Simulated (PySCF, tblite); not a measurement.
# C₂H₇BO₂P radical: geometry, infrared bands and EPR parameters

Wanted: the infrared bands and EPR parameters of C₂H₇BO₂P radical (`CCOB(O)[PH]`), by calculation.

The runs use tblite 0.8.0 and PySCF 2.14.0, with density-fitted response routines of our own; the level of theory stands in each step. All values are computed, except where a source is named. Atoms are numbered from 0 throughout.

**1. The starting structure**

13 atoms, charge 0, multiplicity 2; geometry from: force field or distance geometry start.

Bonds of the start (Å): C0–C1 1.50, C1–O2 1.38, O2–B3 1.44, B3–O4 1.48, B3–P5 1.87, C0–H6 1.10, C0–H7 1.12, C0–H8 1.10, C1–H9 1.12, C1–H10 1.11, O4–H11 0.99, P5–H12 1.42.

**2. Geometry optimisation with GFN2-xTB**

What the job is given:

```
{"job": {"kind": "relax", "xc": "GFN2-xTB", "basis": "xTB"}, "charge": 0, "multiplicity": 2}
C     -2.195900     0.181000     0.019900
C     -0.750600    -0.194500     0.196400
O      0.087200     0.263600    -0.793500
B      1.477100    -0.084100    -0.642200
O      1.935100    -1.429100    -0.219300
P      2.707000     1.312100    -0.417300
H     -2.715700    -0.089300     0.946700
H     -2.201200     1.283900    -0.172200
H     -2.680800    -0.317200    -0.831400
H     -0.473500     0.175000     1.221600
H     -0.650800    -1.300800     0.240600
H      2.875600    -1.539100    -0.502600
H      2.582100     1.739000     0.935800
```

The run is started by

```bash
OMP_NUM_THREADS=1 python probes_run.py task.json out
```

The driver reads the jobs from task.json and runs them one after another.

Standard output:

```text
step      E/eV     max force
  0    -536.56606    2.975
  1    -536.97412    1.877
  2    -537.16775    1.375
  3    -537.24324    1.332
  4    -537.38145    0.730
  5    -537.39959    0.564
  6    -537.43830    0.467
  7    -537.45878    0.624
  8    -537.49422    0.771
  9    -537.52192    0.637
 10    -537.54743    0.392
 11    -537.56151    0.309
 12    -537.57598    0.327
 13    -537.59674    0.361
 14    -537.61770    0.428
 15    -537.63468    0.385
 16    -537.65272    0.359
 17    -537.66992    0.350
 18    -537.68658    0.347
 19    -537.70681    0.439
 20    -537.72856    0.399
 21    -537.74965    0.343
 22    -537.76534    0.388
 23    -537.77623    0.548
 24    -537.78939    0.321
 25    -537.80046    0.281
 26    -537.80388    0.452
 27    -537.80880    0.155
 28    -537.81195    0.160
 29    -537.81550    0.162
 30    -537.81839    0.128
 31    -537.82144    0.163
 32    -537.82410    0.167
 33    -537.82663    0.144
 34    -537.82923    0.178
 35    -537.83242    0.173
 36    -537.83650    0.164
 37    -537.84119    0.168
 38    -537.84551    0.176
 39    -537.84938    0.181
 40    -537.85394    0.184
 41    -537.86118    0.304
 42    -537.87204    0.430
 43    -537.88220    0.459
 44    -537.83741    1.360
 45    -537.89904    0.268
 46    -537.90542    0.223
 47    -537.92243    0.359
 48    -537.92770    0.273
 49    -537.93664    0.192
 50    -537.94108    0.202
 51    -537.94792    0.229
 52    -537.95096    0.253
 53    -537.95389    0.220
 54    -537.95671    0.112
 55    -537.95788    0.077
 56    -537.95908    0.086
 57    -537.95982    0.071
 58    -537.96031    0.046
 59    -537.96051    0.031
 60    -537.96062    0.027
 61    -537.96071    0.027
 62    -537.96077    0.025
 63    -537.96083    0.023
 64    -537.96090    0.018
 65    -537.96098    0.016
 66    -537.96104    0.017
 67    -537.96108    0.021
 68    -537.96110    0.019
 69    -537.96113    0.016
 70    -537.96116    0.014
 71    -537.96119    0.014
 72    -537.96121    0.016
 73    -537.96124    0.013
 74    -537.96126    0.016
 75    -537.96129    0.015
 76    -537.96131    0.011
 77    -537.96132    0.007
```

The steps of the relaxation: (not every step is listed) (the energy doesn't fall at every step)

```csv
step,energy from step 0 (eV),largest force (eV/Å)
0,0.0000,2.9754
1,-0.4081,1.8767
2,-0.6017,1.3753
3,-0.6772,1.3320
4,-0.8154,0.7299
5,-0.8335,0.5637
6,-0.8722,0.4667
7,-0.8927,0.6236
8,-0.9282,0.7714
14,-1.0516,0.4282
20,-1.1625,0.3987
26,-1.2378,0.4515
32,-1.2580,0.1668
38,-1.2794,0.1757
44,-1.2713,1.3602
50,-1.3750,0.2024
56,-1.3930,0.0856
62,-1.3947,0.0246
68,-1.3950,0.0188
72,-1.3952,0.0161
73,-1.3952,0.0130
74,-1.3952,0.0162
75,-1.3952,0.0150
76,-1.3953,0.0111
77,-1.3953,0.0075
```

Distances of close pairs at the start and the end, largest changes first:

```csv
bond,before (Å),after (Å),change (Å)
B3–O4,1.482,1.358,-0.125
O2–B3,1.441,1.342,-0.099
B3–P5,1.874,1.927,+0.053
C1–O2,1.375,1.420,+0.044
P5–H12,1.424,1.384,-0.040
O4–H11,0.988,0.956,-0.033
C0–H7,1.120,1.087,-0.032
C1–H9,1.124,1.096,-0.028
```

The next job starts from the end point, and lists it.

**3. Harmonic vibrations with GFN2-xTB**

What the job is given:

```
{"job": {"kind": "ir", "xc": "GFN2-xTB", "basis": "xTB"}, "charge": 0, "multiplicity": 2}
C     -1.976547     0.231478    -0.090491
C     -0.764499    -0.327892     0.642126
O      0.393256     0.423300     0.309748
B      1.513225    -0.099001    -0.212859
O      1.634545    -1.430113    -0.451945
P      2.902848     1.186917    -0.572510
H     -2.867108    -0.319847     0.198967
H     -2.109433     1.281204     0.158699
H     -1.838454     0.144862    -1.165439
H     -0.901934    -0.240390     1.725924
H     -0.606087    -1.379391     0.385535
H      2.462690    -1.731528    -0.821592
H      2.153110     2.260888    -0.123891
```

Standard output:

```text
mode    cm-1     km/mol
  1     -14.4      0.05
  2      97.8      0.02
  3     150.4      1.26
  4     200.5     19.71
  5     220.4      6.36
  6     254.1     10.93
  7     370.1      3.59
  8     382.1      3.36
  9     463.2    117.81
 10     506.6     81.49
 11     647.0      4.17
 12     770.1     12.44
 13     829.6     12.75
 14     874.1     36.67
 15     958.6    131.11
 16    1063.0     48.34
 17    1088.9     82.33
 18    1122.2    314.95
 19    1151.2     61.59
 20    1249.7     29.29
 21    1297.4    322.55
 22    1341.2     73.08
 23    1398.1      3.43
 24    1466.5      1.23
 25    1477.8      3.79
 26    1494.1      3.03
 27    2363.8    124.53
 28    2917.2     38.74
 29    2948.0     27.83
 30    3043.0     26.19
 31    3044.4     26.62
 32    3047.9     26.11
 33    3646.4     26.82
```

Which atoms move in the most intense modes:

```csv
cm⁻¹,km/mol,atoms
463,117.8,"B3 49 %, O2 22 %, O4 11 %"
507,81.5,H11 85 %
959,131.1,"H11 54 %, O2 14 %"
1089,82.3,"C1 27 %, C0 21 %, B3 13 %, H8 10 %"
1122,314.9,"B3 28 %, O2 18 %, C1 16 %, O4 14 %"
1297,322.6,"B3 41 %, H10 25 %, O2 17 %"
1341,73.1,"H9 30 %, H10 25 %, B3 16 %"
2364,124.5,H12 97 %
```

**4. g tensor and hyperfine couplings: B3LYP/pcH-1**

Settings changed since step 3:

```diff
@@ -1,2 +1,2 @@
-{"job": {"kind": "ir", "xc": "GFN2-xTB", "basis": "xTB"}, "charge": 0, "multiplicity": 2}
+{"job": {"kind": "epr", "basis": "pcH-1"}, "charge": 0, "multiplicity": 2}
 C     -1.976547     0.231478    -0.090491
```

With the program's defaults for keys left out, this is: UKS B3LYP, pcH-1 on B C H O P, non-relativistic, mean-field spin-orbit, GIAO.

Standard output:

```text
UKS, coarse grid
  cycle   1  E = -597.02422567  |g| = 6.62e-01
  cycle   2  E = -596.75340169  |g| = 1.07e+00
  cycle   3  E = -597.17139850  |g| = 1.13e-01
  cycle   4  E = -597.17505832  |g| = 6.69e-02
  cycle   5  E = -597.17654028  |g| = 1.65e-02
  cycle   6  E = -597.17664372  |g| = 4.57e-03
  cycle   7  E = -597.17665226  |g| = 1.09e-03
  cycle   8  E = -597.17665344  |g| = 4.02e-04
UKS, final grid
  cycle   1  E = -597.17661655  |g| = 3.26e-04
  cycle   2  E = -597.17661654  |g| = 3.65e-04
  cycle   3  E = -597.17661660  |g| = 7.63e-05
  cycle   4  E = -597.17661660  |g| = 3.05e-05
  cycle   5  E = -597.17661660  |g| = 1.62e-05
E = -597.17661660 Eh   <S^2> = 0.7532 (exact 0.7500)
g shifts (ppm)      1          2          3
  rmc          -167       -167       -167
  gc             -5         40         38
  oz_so          75       6630      21743
  total         -98       6503      21614
hyperfine (MHz)  atom isotope    a_iso     a_fc   dipolar eigenvalues
    0   13C       1.83       1.83     -0.39     -0.24      0.63
    1   13C      -1.93      -1.92     -0.37     -0.13      0.50
    2   17O      -2.56      -2.62    -12.68      5.77      6.91
    3   11B     -19.24     -19.17     -1.89      0.61      1.28
    4   17O      -1.77      -1.85     -6.84      3.25      3.59
    5   31P     126.48     125.68   -306.04   -292.04    598.08
    6    1H       0.17       0.17     -0.49     -0.41      0.90
    7    1H      -0.16      -0.16     -0.72     -0.59      1.31
    8    1H      -0.16      -0.16     -0.86     -0.58      1.45
    9    1H       5.89       5.89     -0.99     -0.86      1.85
   10    1H       0.08       0.08     -1.01     -0.92      1.92
   11    1H      -1.76      -1.77     -2.36     -0.86      3.21
   12    1H     -36.14     -36.36    -17.06      3.11     13.94
```

It took 46 s on 1 thread of Arm Neoverse V1, shared host; peak memory 0.87 GiB.

Principal g values 2.00222, 2.00882, 2.02393; g(iso) = 2.01166, against 2.00232 for a free electron.

Hyperfine couplings; where a row names several nuclei, a(iso) is their mean (it holds for fast rotation or exchange) and the dipolar term the largest among them:

```csv
nuclei,isotope,a(iso) (MHz),"a(iso) (G, at g = 2.0023)",largest dipolar term (MHz)
P5,31P,126.5,45.1,598.1
H12,1H,-36.1,-12.9,-17.1
B3,11B,-19.2,-6.9,-1.9
"H9, H10",1H,3.0,1.1,1.9
O2,17O,-2.6,-0.9,-12.7
C1,13C,-1.9,-0.7,0.5
C0,13C,1.8,0.7,0.6
O4,17O,-1.8,-0.6,-6.8
H11,1H,-1.8,-0.6,3.2
"H6, H7, H8",1H,-0.1,0.0,1.4
```

Mulliken spin populations:

C0 0.00; C1 0.00; O2 0.03; B3 -0.01; O4 0.02; P5 0.99; H6 0.00; H7 0.00; H8 0.00; H9 0.00; H10 0.00; H11 0.00; H12 -0.03

In first order the couplings over 0.8 MHz of 31P, 1H, 11B give 96 distinct lines over 81.4 G, if the averaged nuclei exchange fast; the same motion can average rows kept apart here too.

Orbitals, density, ELF and potential are computed afterwards from the orbital file.

ELF in a plane through or near 7 of the atoms.

Values, 10 rows by 14 columns:
```
0.00 0.00 0.00 0.00 0.00 0.00 0.00 0.00 0.00 0.00 0.00 0.00 0.00 0.00
0.00 0.00 0.00 0.02 0.16 0.05 0.00 0.00 0.00 0.00 0.00 0.00 0.00 0.00
0.00 0.13 0.27 0.39 0.99 0.93 0.03 0.00 0.02 0.24 0.13 0.00 0.00 0.00
0.08 0.82 0.93 0.25 0.90 0.22 0.11 0.15 0.27 0.99 0.98 0.10 0.00 0.00
0.11 0.87 0.96 0.36 0.79 0.30 0.78 0.66 0.29 0.70 0.66 0.19 0.03 0.00
0.00 0.31 0.53 0.26 0.45 0.29 0.54 0.31 0.75 0.60 1.00 0.99 0.42 0.00
0.00 0.00 0.00 0.47 0.78 0.52 0.34 0.75 0.88 0.05 0.60 0.76 0.03 0.00
0.00 0.00 0.00 0.76 0.62 0.78 0.46 0.10 0.76 0.02 0.00 0.00 0.00 0.00
0.00 0.00 0.00 0.00 0.01 0.02 0.00 0.00 0.00 0.00 0.00 0.00 0.00 0.00
0.00 0.00 0.00 0.00 0.00 0.00 0.00 0.00 0.00 0.00 0.00 0.00 0.00 0.00
```
The map spans 11.1 Å across and 9.7 Å up, centred on the molecule. Atoms in the plane (x, y in Å): C0 (1.9, 0.3), B3 (-1.5, -0.1), O4 (-1.7, -1.5), P5 (-3.0, 1.1), H6 (2.9, -0.3), H7 (2.1, 1.3), H11 (-2.5, -1.8).

On the surface of density 0.002 e/bohr³ the electrostatic potential runs from -1.04 V near O2 to 2.39 V near H11.

The spin density lies nearest to P5 77 %; H12 11 %.

**5. Outcome**

| quantity | value |
| --- | --- |
| strongest single infrared mode (GFN2-xTB) | 1297 cm⁻¹, 323 km/mol |
| zero-point energy (GFN2-xTB) | 59.9 kcal/mol |
| g(iso) (B3LYP) | 2.01166 |
| ⟨S²⟩ | 0.753 (exact 0.75) |
| largest a(iso) (averaged by class) | 31P on P5, 126.5 MHz |
| potential on the surface of density 0.002 e/bohr³, 1st and 99th percentile | -1.04 V and 2.39 V |

**Reading.** Over 77 steps the energy fell by 1.395 eV; of the close pairs, B3–O4 changed most, 1.482 to 1.358 Å. The lowest mode is slightly imaginary (14i cm⁻¹), a soft motion within the noise of the Hessian, so the minimum is not strictly shown. The strongest single mode, at 1297 cm⁻¹, is carried by B3, H10, O2. Unscaled tight-binding wavenumbers are off by several per cent, some by more. Its intensities can rank the bands wrongly. P5 carries the largest spin population, 0.99 e. The isotropic g lies 9.3 ppt above the free-electron value. These values are for one conformer; the search (at its own cheap level) found 1 more, at 0.40 kcal/mol, and measured spectra average over such forms.
